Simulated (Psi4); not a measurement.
# LiBr (SMILES [Li][Br]): PBE/6-31G(d) (Coulomb fitting set, spherical functions, sweep point 1)

What is the vertical ionisation energy of LiBr at PBE/6-31G* (Coulomb fitting set, spherical functions, sweep point 1)? 

The calculation is run with Psi4 1.11.

### 1 The structure to begin with

The species is LiBr (2 atoms), meant as a singlet with charge 0. As SMILES, `[Li][Br]`. The coordinates come from a PBE0-D4/def2-TZVP relaxation.

Bond lengths: Li1–Br2 2.172 Å.

### 2 The energy at PBE/6-31G(d) (Coulomb fitting set, spherical functions, sweep point 1)

File calc.inp:

```
memory 1.6 GB

molecule {
  0 1
  Li    -0.910300     0.277700    -0.476100
  Br     0.939700    -0.337900     0.480100
  units angstrom
  symmetry c1
}

set {
  basis                6-31G*
  puream               true
  scf_type             df
  dft_radial_points    99
  dft_spherical_points 590
  df_basis_scf         def2-universal-jfit
}

energy('pbe')
```

The run is started by

```bash
psi4 calc.inp calc.out -n 1
```

calc.out:

```text
[...]
  Running in c1 symmetry.
[...]
  Nuclear repulsion =   25.586658977601278
[...]
  Multiplicity = 1
[...]
  Nalpha       = 19
  Nbeta        = 19
[...]
    Number of basis functions: 46
[...]
   @DF-RKS iter   1: -2580.57543651307788   -1.16704e+00   3.51800e-02 ADIIS/DIIS
[...]
   @DF-RKS iter   8: -2581.02748332235024   -4.54779e-08   2.96564e-07 DIIS
[...]
    Orbital Energies [Eh]
    ---------------------
    Doubly Occupied:
       1A   -480.877069     2A    -61.732935     3A    -55.647901
       4A    -55.647901     5A    -55.647814     6A     -8.338528
       7A     -6.208487     8A     -6.206906     9A     -6.206906
      10A     -2.392245    11A     -2.391544    12A     -2.391544
      13A     -2.390267    14A     -2.390266    15A     -1.912174
      16A     -0.618070    17A     -0.228957    18A     -0.203000
      19A     -0.203000
[...]
  @DF-RKS Final Energy: -2581.02748332235024
   => Energetics <=
    Nuclear Repulsion Energy =             25.5866589776012781
    One-Electron Energy =               -3645.1246259537947481
    Two-Electron Energy =                1131.3333777846528392
    DFT Exchange-Correlation Energy =     -92.8228941308097291
    Empirical Dispersion Energy =           0.0000000000000000
    VV10 Nonlocal Energy =                  0.0000000000000000
    Total Energy =                      -2581.0274833223502355
[...]
 Multipole Moments:
 ------------------------------------------------------------------------------------
     Multipole            Electronic (a.u.)      Nuclear  (a.u.)        Total (a.u.)
 ------------------------------------------------------------------------------------
 L = 1.  Multiply by 2.5417464519 to convert [e a0] to [Debye]
 Dipole X            :          0.0000000            0.0000000            0.0000000
 Dipole Y            :         -0.0000000           -0.0000000           -0.0000000
 Dipole Z            :         -3.1174519            0.4204783           -2.6969736
 Magnitude           :                                                    2.6969736
[...]
```

It took 2.8 s on 1 thread of INTEL XEON PLATINUM 8581C at 2.10GHz (Emerald Rapids), shared host; peak memory 0.33 GiB.

### 3 The doublet cation, same level

File brli.dat:

```
memory 1600 mb

molecule mol {
  1 2
  Li    -0.910300     0.277700    -0.476100
  Br     0.939700    -0.337900     0.480100
  symmetry c1
}

set {
  basis                6-31G*
  reference            uks
  puream               true
  scf_type             df
  dft_radial_points    99
  dft_spherical_points 590
  df_basis_scf         def2-universal-jfit
  maxiter              150
}

energy('pbe')
```

The run is started by

```bash
psi4 -i brli.dat -o brli.out -n 1
```

brli.out:

```text
[...]
  Running in c1 symmetry.
[...]
  Nuclear repulsion =   25.586658977601278
[...]
  Multiplicity = 2
[...]
  Nalpha       = 19
  Nbeta        = 18
[...]
    Number of basis functions: 46
[...]
   @DF-UKS iter   1: -2580.39939040161880   -9.90998e-01   3.26798e-02 DIIS/ADIIS
[...]
   @DF-UKS iter  11: -2580.67999412754989   -1.50567e-09   4.47712e-07 DIIS
[...]
   @S^2 Observed:                7.513469427E-01
[...]
    Orbital Energies [Eh]
    ---------------------
    Alpha Occupied:
       1A   -481.229533     2A    -62.084634     3A    -56.003513
       4A    -55.998339     5A    -55.998263     6A     -8.690959
       7A     -6.574667     8A     -6.553718     9A     -6.551576
      10A     -2.755206    11A     -2.750472    12A     -2.748716
      13A     -2.733219    14A     -2.733068    15A     -2.155786
      16A     -0.966136    17A     -0.561190    18A     -0.540471
      19A     -0.512606
    Alpha Virtual:
      20A     -0.233755    21A     -0.185962    22A     -0.179331
      23A     -0.139738    24A     -0.061018    25A     -0.055568
[...]
  @DF-UKS Final Energy: -2580.67999412754989
   => Energetics <=
    Nuclear Repulsion Energy =             25.5866589776012781
    One-Electron Energy =               -3632.2643595345070935
    Two-Electron Energy =                1118.5603780733399617
    DFT Exchange-Correlation Energy =     -92.5626716439844444
    Empirical Dispersion Energy =           0.0000000000000000
    VV10 Nonlocal Energy =                  0.0000000000000000
    Total Energy =                      -2580.6799941275498895
[...]
 Multipole Moments:
 ------------------------------------------------------------------------------------
     Multipole            Electronic (a.u.)      Nuclear  (a.u.)        Total (a.u.)
 ------------------------------------------------------------------------------------
 L = 1.  Multiply by 2.5417464519 to convert [e a0] to [Debye]
 Dipole X            :         -0.0000000            0.0000000           -0.0000000
 Dipole Y            :          0.0000000           -0.0000000            0.0000000
 Dipole Z            :         -3.3652555            0.4204783           -2.9447771
 Magnitude           :                                                    2.9447771
[...]
```

Run time: 3.6 s. Hardware: 1 thread of INTEL XEON PLATINUM 8581C at 2.10GHz (Emerald Rapids), shared host; peak memory 0.33 GiB.

### 4 Outcome

Level: PBE/6-31G* (Coulomb fitting set, spherical functions, sweep point 1).

| quantity | value |
| --- | --- |
| singlet LiBr: total energy | -2581.02748 Eh |
| singlet LiBr: dipole moment | 6.86 D |
| singlet LiBr: HOMO energy | -5.52 eV |
| singlet LiBr: LUMO energy | -1.94 eV |
| singlet LiBr: HOMO–LUMO gap | 3.58 eV |
| doublet cation: total energy | -2580.67999 Eh |
| doublet cation: HOMO energy (highest over α and β) | -13.56 eV |
| doublet cation: LUMO energy (lowest over α and β) | -13.47 eV |
| doublet cation: ⟨S²⟩ | 0.751 |
| vertical ionisation energy (to the doublet cation) | 9.456 eV |

In words: Removing an electron at fixed nuclei costs 9.46 eV (218 kcal/mol). −ε(HOMO) before ionisation, 5.52 eV, is 3.93 eV below this ionisation energy.
